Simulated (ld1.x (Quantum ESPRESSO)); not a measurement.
# A PAW potential for Sm, from input to tests

Do these settings give a usable potential? It is generated, then checked for transferability, scattering, ghosts and hardness.

The numbers are computed with ld1.x (Quantum ESPRESSO) 7.5 (PBE, scalar-relativistic, spin-unpolarised reference atom).

## (1) Settings

The settings as typed:

```json
{
  "element": "samarium (Sm, Z = 62)",
  "type": "PAW",
  "frozen core": "[Kr] 4d10",
  "valence charge": "16",
  "reference configuration": "4f5 5s2 5p6 5d1 6s2 6p0",
  "partial waves": "5s (bound): rcut 1.85, rcutus 2.10 bohr; 6s (bound): rcut 1.85, rcutus 2.10 bohr; 5p (bound): rcut 2.15, rcutus 2.40 bohr; 6p (bound, empty): rcut 2.15, rcutus 2.40 bohr; 5d (bound): rcut 3.60, rcutus 3.85 bohr; 5d channel at 0.8 Ry: rcut 3.60, rcutus 3.85 bohr; 4f (bound): rcut 0.95, rcutus 1.30 bohr; 4f channel at 0.95 Ry: rcut 0.95, rcutus 1.30 bohr",
  "local potential": "all-electron potential smoothed inside 3.60 bohr (lloc = -1)",
  "core correction": "Bessel-smoothed model core inside 0.64 bohr",
  "augmentation charge": "PSQ, inside the norm-conserving radii"
}
```

An earlier all-electron run gives the scale for the radii.

All-electron outer shells of the reference configuration (PBE, scalar-relativistic, ld1.x):

```csv
shell,level (eV),outermost node (bohr),outermost maximum (bohr)
4p,-254.40,0.30,0.56
4d,-135.45,0.28,0.58
5s,-46.72,0.68,1.25
5p,-26.00,0.73,1.42
4f,-7.96,–,0.61
6s,-3.99,1.67,3.48
5d,-2.74,0.83,2.01
6p,-1.34,1.99,4.64
```

## (2) Generating the potential

Input file Sm.in:

```
 &input
   title='Sm', zed=62., rel=1, dft='PBE', iswitch=3,
   config='[Xe] 4f5 5d1 6s2 6p0',
   nld=4, rlderiv=4.20, eminld=-5.0, emaxld=5.0, deld=0.02
 /
 &inputp
   pseudotype=3, lpaw=.true., tm=.true., lloc=-1, rcloc=3.60,
   nlcc=.true., new_core_ps=.true., rcore=0.64,
   which_augfun='PSQ', rmatch_augfun_nc=.true.,
   file_pseudopw='Sm.UPF', file_wfcaegen='ae.wfc', file_wfcncgen='nc.wfc', file_beta='beta', file_chi='chi', file_wfcusgen='us.wfc'
 /
8
5S  1  0   2.00   0.00  1.85  2.10  0.0
6S  2  0   2.00   0.00  1.85  2.10  0.0
5P  2  1   6.00   0.00  2.15  2.40  0.0
6P  3  1   0.00   0.00  2.15  2.40  0.0
5D  3  2   1.00   0.00  3.60  3.85  0.0
5D  3  2   0.00   0.80  3.60  3.85  0.0
4F  4  3   5.00   0.00  0.95  1.30  0.0
4F  4  3   0.00   0.95  0.95  1.30  0.0
 &test
   configts(1)='4f5 5s2 5p6 5d1 6s2 6p0'
 /
```

Started as:

```sh
$ ld1.x < Sm.in > Sm.out
```

What the program wrote to Sm.out (without the banner and most projector matrices):

```text
     Program LD1 v.7.5
     --------------------------- All-electron run ----------------------------

     Sm
     scalar relativistic calculation

     atomic number is 62.00
     dft =PBE   lsd =0 sic =0 latt =0  beta=0.20 tr2=1.0E-14
     Exchange-correlation= PBE
                           (   1   4   3   4   0   0   0)
     mesh =1259 r(mesh) =  99.27220 a.u. xmin = -7.00 dx = 0.01250
     1 Ry =  13.60569312 eV, c = 137.03599908

     n l     nl                  e(Ry)          e(Ha)          e(eV)
     1 0     1S 1( 2.00)     -3431.3865     -1715.6933    -46686.3922
     2 0     2S 1( 2.00)      -561.1353      -280.5676     -7634.6346
     2 1     2P 1( 6.00)      -500.5678      -250.2839     -6810.5723
     3 0     3S 1( 2.00)      -123.3880       -61.6940     -1678.7794
     3 1     3P 1( 6.00)      -104.4579       -52.2289     -1421.2220
     4 0     4S 1( 2.00)       -24.9288       -12.4644      -339.1729
     4 1     4P 1( 6.00)       -18.6979        -9.3489      -254.3976
     3 2     3D 1(10.00)       -78.8396       -39.4198     -1072.6671
     5 0     5S 1( 2.00)        -3.4336        -1.7168       -46.7162
     5 1     5P 1( 6.00)        -1.9107        -0.9554       -25.9964
     4 2     4D 1(10.00)        -9.9553        -4.9776      -135.4482
     4 3     4F 1( 5.00)        -0.5851        -0.2926        -7.9608
     5 2     5D 1( 1.00)        -0.2014        -0.1007        -2.7408
     6 0     6S 1( 2.00)        -0.2936        -0.1468        -3.9947
     6 1     6P 1( 0.00)        -0.0982        -0.0491        -1.3363

     final scf error:  7.0E-15 reached in  36 iterations

     Etot =  -20854.215959 Ry,  -10427.107979 Ha, -283736.062657 eV

     Ekin =   22293.831632 Ry,   11146.915816 Ha,  303323.031722 eV
     Encl =  -50742.541886 Ry,  -25371.270943 Ha, -690387.453185 eV
     Eh   =    8064.311832 Ry,    4032.155916 Ha,  109720.552030 eV
     Exc  =    -469.817536 Ry,    -234.908768 Ha,   -6392.193224 eV

     normalization and overlap integrals

     s(1S/1S) =  1.000000  <r> =   0.0227  <r2> =    0.0007  r(max) =   0.0144
     s(2S/2S) =  1.000000  <r> =   0.0970  <r2> =    0.0111  r(max) =   0.0819
     s(2P/2P) =  1.000000  <r> =   0.0855  <r2> =    0.0089  r(max) =   0.0662
     s(3S/3S) =  1.000000  <r> =   0.2549  <r2> =    0.0743  r(max) =   0.2341
     s(3P/3P) =  1.000000  <r> =   0.2533  <r2> =    0.0744  r(max) =   0.2283
     s(4S/4S) =  1.000000  <r> =   0.5783  <r2> =    0.3773  r(max) =   0.5408
     s(4P/4P) =  1.000000  <r> =   0.6119  <r2> =    0.4257  r(max) =   0.5615
     s(3D/3D) =  1.000000  <r> =   0.2310  <r2> =    0.0628  r(max) =   0.1869
     s(5S/5S) =  1.000000  <r> =   1.3873  <r2> =    2.1637  r(max) =   1.2497
     s(5P/5P) =  1.000000  <r> =   1.6186  <r2> =    2.9754  r(max) =   1.4160
     s(4D/4D) =  1.000000  <r> =   0.6675  <r2> =    0.5167  r(max) =   0.5830
     s(4F/4F) =  1.000000  <r> =   0.9249  <r2> =    1.1280  r(max) =   0.6052
     s(5D/5D) =  1.000000  <r> =   2.8596  <r2> =   10.0661  r(max) =   2.0095
     s(6S/6S) =  1.000000  <r> =   4.0995  <r2> =   19.0865  r(max) =   3.4829
     s(6P/6P) =  1.000000  <r> =   5.7239  <r2> =   37.7718  r(max) =   4.6430

     ------------------------ End of All-electron run ------------------------

     --------------------- Generating PAW atomic setup --------------------

      Generating local potential from pseudized AE potential:
      Matching radius rcloc =   3.6000

      Local pseudo, rcloc= 3.571 Estimated cut-off energy=     1.88 Ry

      Computing core charge for nlcc:

       r > 0.64 : true rho core
      Core charge pseudized with two Bessel functions
      Integrated core pseudo-charge :  24.05
      Wfc-us  5S rcutus= 2.112  Estimated cut-off energy=    12.22 Ry
      Wfc-us  6S rcutus= 2.112  Estimated cut-off energy=    24.22 Ry
      Wfc-us  5P rcutus= 2.394  Estimated cut-off energy=    14.75 Ry
      Wfc-us  6P rcutus= 2.394  Estimated cut-off energy=    26.64 Ry
      Wfc-us  5D rcutus= 3.849  Estimated cut-off energy=     7.88 Ry
      Wfc-us  5D rcutus= 3.849  Estimated cut-off energy=     6.87 Ry
      Wfc-us  4F rcutus= 1.314  Estimated cut-off energy=    91.80 Ry
      Wfc-us  4F rcutus= 1.314  Estimated cut-off energy=   125.10 Ry

     Required augmentation: PSQ   radius:    3.850000

     Q pseudized with Bessel functions
     Expected ecutrho=     667.7662 due to l1=  2   l2=  3

     Estimated PAW energy = -603.487349 Ryd

     The PAW screened D coefficients
    -2.20439    -0.43172     0.00000     0.00000     0.00000     0.00000
     0.00000     0.00000
    -0.43172    -0.27256     0.00000     0.00000     0.00000     0.00000
     0.00000     0.00000
     0.00000     0.00000    -2.29015    -0.54206     0.00000     0.00000
     0.00000     0.00000
     0.00000     0.00000    -0.54206    -0.27562     0.00000     0.00000
     0.00000     0.00000
     0.00000     0.00000     0.00000     0.00000    -0.33798    -0.05533
     0.00000     0.00000
     0.00000     0.00000     0.00000     0.00000    -0.05533     0.13040
     0.00000     0.00000
     0.00000     0.00000     0.00000     0.00000     0.00000     0.00000
    -6.90372    -3.13434
     0.00000     0.00000     0.00000     0.00000     0.00000     0.00000
    -3.13434    -2.34841

     The PAW descreened D coefficients (US)
    -3.78990    -1.14676     0.00000     0.00000     0.00000     0.00000
     0.00000     0.00000
    -1.14676    -0.55797     0.00000     0.00000     0.00000     0.00000
     0.00000     0.00000
     0.00000     0.00000    -2.15207    -0.70370     0.00000     0.00000
     0.00000     0.00000
     0.00000     0.00000    -0.70370    -0.44598     0.00000     0.00000
     0.00000     0.00000
     0.00000     0.00000     0.00000     0.00000     0.82742     0.67203
     0.00000     0.00000
     0.00000     0.00000     0.00000     0.00000     0.67203     0.91479
     0.00000     0.00000
     0.00000     0.00000     0.00000     0.00000     0.00000     0.00000
    -5.67436    -2.40945
     0.00000     0.00000     0.00000     0.00000     0.00000     0.00000
    -2.40945    -1.89946

     ------------------- End of pseudopotential generation -------------------

     [... the all-electron block is printed once more ...]


     Computing logarithmic derivative in   4.17509
     Computing logarithmic derivative in   4.17509
     Computing the partial wave expansion
     R is outside the sphere for l=    0 j= 0.00
     R is outside the sphere for l=    0 j= 0.00
     R is outside the sphere for l=    1 j= 0.00
     R is outside the sphere for l=    1 j= 0.00
     R is outside the sphere for l=    2 j= 0.00
     R is outside the sphere for l=    2 j= 0.00
     R is outside the sphere for l=    3 j= 0.00
     R is outside the sphere for l=    3 j= 0.00

     ---------------------- Testing the pseudopotential ----------------------

     Sm
     scalar relativistic calculation

     atomic number is 62.00   valence charge is 16.00
     dft = SLA  PW   PBX  PBC   lsd =0 sic =0 latt =0  beta=0.20 tr2=1.0E-14
     mesh =1259 r(mesh) =  99.27220 xmin = -7.00 dx = 0.01250

     n l     nl             e AE (Ry)        e PS (Ry)    De AE-PS (Ry)
     4 3     4F   1( 5.00)       -0.58511       -0.58508       -0.00004
     1 0     5S   1( 2.00)       -3.43358       -3.43356       -0.00002
     2 1     5P   1( 6.00)       -1.91070       -1.91068       -0.00002
     3 2     5D   1( 1.00)       -0.20144       -0.20144       -0.00001
     2 0     6S   1( 2.00)       -0.29360       -0.29360       -0.00000
     3 1     6P   1( 0.00)       -0.09822       -0.09822       -0.00000

     eps = 3.3E-17  iter =  6

     Etot =  -20854.215959 Ry,  -10427.107979 Ha, -283736.062657 eV
     Etotps =  -603.487349 Ry,    -301.743674 Ha,   -8210.863674 eV

     Ekin =     308.942021 Ry,     154.471011 Ha,    4203.370334 eV
     Encl =    -586.930259 Ry,    -293.465129 Ha,   -7985.592986 eV
     Ehrt =     144.318501 Ry,      72.159250 Ha,    1963.553234 eV
     Ecxc =    -469.817612 Ry,    -234.908806 Ha,   -6392.194257 eV
     (Ecc =     -80.612939 Ry,     -40.306470 Ha,   -1096.794915 eV)

     ---------------------- End of pseudopotential test ----------------------
```

Run time: 1.3 s. Hardware: 1 thread of Neoverse-V2, shared host. This counts the later configuration tests of the new file too.

Partial waves on a coarse radial grid (AE all-electron, PS pseudo):

```tsv
r (bohr)	6s AE	6s PS	5d AE	5d PS
0.192	-0.1110	-0.1920	0.1399	0.0008
0.385	0.1336	-0.3500	-0.1979	0.0066
0.578	0.0935	-0.4468	-0.2462	0.0214
0.770	-0.1098	-0.4716	-0.0678	0.0481
0.962	-0.2397	-0.4297	0.1522	0.0875
1.155	-0.2560	-0.3371	0.3382	0.1393
1.348	-0.1897	-0.2153	0.4718	0.2004
1.540	-0.0807	-0.0844	0.5565	0.2663
1.732	0.0421	0.0433	0.6031	0.3325
1.925	0.1613	0.1617	0.6217	0.3940
2.118	0.2668	0.2668	0.6211	0.4458
2.310	0.3545	0.3545	0.6080	0.4845
2.502	0.4243	0.4243	0.5870	0.5083
2.695	0.4776	0.4776	0.5615	0.5172
2.888	0.5161	0.5161	0.5336	0.5126
3.080	0.5416	0.5416	0.5050	0.4972
3.272	0.5562	0.5562	0.4764	0.4745
3.465	0.5616	0.5616	0.4479	0.4479
3.658	0.5593	0.5593	0.4201	0.4202
3.850	0.5508	0.5508	0.3933	0.3933
4.043	0.5370	0.5370	0.3672	0.3672
4.235	0.5193	0.5193	0.3422	0.3422
4.428	0.4985	0.4985	0.3182	0.3182
4.620	0.4756	0.4756	0.2955	0.2955
4.812	0.4513	0.4513	0.2739	0.2739
5.005	0.4260	0.4260	0.2534	0.2534
```

## (3) Transferability test

Input file Sm.test.in:

```
 &input
   title='Sm', zed=62., rel=1, dft='PBE', iswitch=2,
   config='[Xe] 4f5 5d1 6s2 6p0'
 /
 &test
   file_pseudo='Sm.UPF', nconf=8,
   configts(1)='4f5 5s2 5p6 5d1 6s2 6p0',
   configts(2)='4f6 5s2 5p6 5d0 6s2 6p0',
   configts(3)='4f6 5s2 5p6 5d0 6s1 6p0',
   configts(4)='4f6 5s2 5p6 5d0 6s0 6p0',
   configts(5)='4f6 5s2 5p6 5d0.5 6s1.5 6p0',
   configts(6)='4f6 5s1 5p6 5d0 6s2 6p0',
   configts(7)='4f5 5s2 5p6 5d1 6s1 6p0',
   configts(8)='4f6 5s2 5p6 5d1 6s0 6p0'
 /
```

Started as:

```sh
$ ld1.x < Sm.test.in > Sm.test.out
```

Sm.test.out, the pseudopotential blocks:

```text
     ---------------------- Testing the pseudopotential ----------------------

     Sm
     scalar relativistic calculation

     atomic number is 62.00   valence charge is 16.00
     dft =SLA  PW   PBX  PBC   lsd =0 sic =0 latt =0  beta=0.20 tr2=1.0E-14
     mesh =1259 r(mesh) =  99.27220 xmin = -7.00 dx = 0.01250

     n l     nl             e AE (Ry)        e PS (Ry)    De AE-PS (Ry)
     4 3     4F   1( 5.00)       -0.58511       -0.58508       -0.00004
     1 0     5S   1( 2.00)       -3.43358       -3.43356       -0.00002
     2 1     5P   1( 6.00)       -1.91070       -1.91068       -0.00002
     3 2     5D   1( 1.00)       -0.20144       -0.20144       -0.00001
     2 0     6S   1( 2.00)       -0.29360       -0.29360       -0.00000
     3 1     6P   1( 0.00)       -0.09822       -0.09822       -0.00000

     eps = 5.3E-17  iter =  6

     Etot =  -20854.215959 Ry,  -10427.107979 Ha, -283736.062657 eV
     Etotps =  -603.487349 Ry,    -301.743674 Ha,   -8210.863674 eV

     Ekin =     308.942021 Ry,     154.471011 Ha,    4203.370332 eV
     Encl =    -586.930259 Ry,    -293.465129 Ha,   -7985.592984 eV
     Ehrt =     144.318501 Ry,      72.159250 Ha,    1963.553234 eV
     Ecxc =    -469.817612 Ry,    -234.908806 Ha,   -6392.194257 eV
     (Ecc =     -80.612939 Ry,     -40.306470 Ha,   -1096.794915 eV)

     ---------------------- End of pseudopotential test ----------------------
```

7 tests gave no usable energy difference (4f6 5s2 5p6 5d0 6s2 6p0; 4f6 5s2 5p6 5d0 6s1 6p0; 4f6 5s2 5p6 5d0 6s0 6p0; 4f6 5s2 5p6 5d0.5 6s1.5 6p0; others); the test run stopped with "negative rho".

## (4) Scattering by logarithmic derivatives

Taken from the files of the generation run. The phase is arctan(r·u′/u) with u = r·R, unwrapped, with energies in Ry. A pole is an energy at which the radial function vanishes at the test radius. The pseudo phase is shifted by a multiple of π to meet the all-electron one at the reference energy. Levels narrower than the energy grid can be missing from the poles. The last column is the largest difference on the grid between −1 and +1 Ry.

```tsv
channel	radius (bohr)	reference (Ry)	poles AE	poles PS	window around the reference with phases within 0.05 rad (Ry)	largest difference near zero (rad)
s	4.17	-0.29	-3.43, 0.38, 3.82	-3.43, 0.38, 3.76	the whole range	0.000
p	4.17	-0.10	-1.91, 1.04, 4.71	-1.91, 1.05, 4.87	below 2.4	0.001
d	4.17	-0.20	-0.03, 2.33	-0.03, 2.61	below 2.8	0.009
f	4.17	-0.59	-0.59, 1.63, 4.37	-0.59, 1.64, 4.75	below 2.5	0.001
```

Phases (rad) along the scan:

```tsv
E (Ry)	d AE	d PS	f AE	f PS
-5.00	1.463	1.463	1.467	1.467
-4.48	1.456	1.457	1.461	1.461
-3.96	1.449	1.450	1.455	1.455
-3.44	1.440	1.441	1.447	1.447
-2.92	1.428	1.429	1.438	1.438
-2.40	1.413	1.414	1.425	1.425
-1.88	1.390	1.393	1.409	1.409
-1.36	1.354	1.357	1.386	1.386
-0.84	1.277	1.280	1.348	1.348
-0.32	0.512	0.518	-1.849	-1.849
0.20	-1.755	-1.753	-2.025	-2.025
0.72	-2.236	-2.235	-3.308	-3.308
1.24	-4.226	-4.209	-4.548	-4.548
1.76	-4.594	-4.574	-4.750	-4.747
2.28	-4.704	-4.675	-4.925	-4.906
2.80	-4.779	-4.730	-6.122	-5.620
3.32	-4.877	-4.774	-7.634	-7.540
3.84	-5.198	-4.821	-7.785	-7.745
4.36	-7.327	-4.893	-7.853	-7.818
4.88	-7.695	-5.078	-7.908	-7.864
```

## (5) Plane-wave convergence, by spherical Bessel functions

This step uses the generator's waves and projectors in a separate script. Basis: spherical Bessel functions vanishing at 20 bohr, q² up to the cutoff; potential fixed at the reference.

All-electron valence levels (Ry): 5s -3.4336, 6s -0.2936, 5p -1.9107, 6p -0.0982, 5d -0.2014, 4f -0.5851. The lowest levels of each channel (Ry) by cutoff; the last column sums, over occupied levels, occupation times the distance from the level at 400 Ry. A positive value at high cutoff is not a bound level.

```tsv
cutoff (Ry)	s #1	s #2	p #1	p #2	d #1	f #1	Σ f·Δε (mRy)
8	-3.4091	-0.2751	-1.8727	-0.0805	-0.2013	0.0943	3711.3
12	-3.4326	-0.2890	-1.9076	-0.0885	-0.2014	0.0943	3427.1
21	-3.4334	-0.2935	-1.9105	-0.0979	-0.2014	0.0942	3398.8
30	-3.4336	-0.2936	-1.9107	-0.0981	-0.2014	0.0940	3396.3
45	-3.4336	-0.2936	-1.9107	-0.0982	-0.2014	-0.2887	1482.3
55	-3.4336	-0.2936	-1.9107	-0.0982	-0.2014	-0.4840	505.6
80	-3.4336	-0.2936	-1.9107	-0.0982	-0.2014	-0.5831	10.1
90	-3.4336	-0.2936	-1.9107	-0.0982	-0.2014	-0.5834	8.8
100	-3.4336	-0.2936	-1.9107	-0.0982	-0.2014	-0.5838	6.8
140	-3.4336	-0.2936	-1.9107	-0.0982	-0.2014	-0.5850	0.9
180	-3.4336	-0.2936	-1.9107	-0.0982	-0.2014	-0.5851	0.3
400	-3.4336	-0.2936	-1.9107	-0.0982	-0.2014	-0.5851	0.0
```

The sum stays within 10 mRy from 90 Ry and within 1 mRy from 140 Ry. The sum leaves out empty levels, which can need more. Ghost test: no level below the all-electron spectrum of its channel (s, p, d, f tested).

## (6) Outcome

| quantity | value |
| --- | --- |
| cutoffs for 10 and 1 mRy, occupied levels | 90 Ry and 140 Ry |
| bound ghosts | none found |
| configuration tests | no usable energy difference |
| largest phase difference near zero energy, channels read | 0.009 rad |
| lowest eigenvalue of the overlap (Bessel basis) | 0.152 (p) |
| density cutoff estimated by the generator | 668 Ry |

In words: The test run broke off, so later configurations gave nothing; no test gave an energy difference. The potential is hard: the looser tolerance needs 90 Ry. The slowest occupied level is 4f: taken alone it needs 110 Ry to come within 1 mRy, against 18 Ry for 6s. The Bessel-basis test finds no level below the valence levels. Near zero energy the phases of the channels with partial waves agree within 0.009 rad. All of this concerns the isolated atom, not yet a solid.
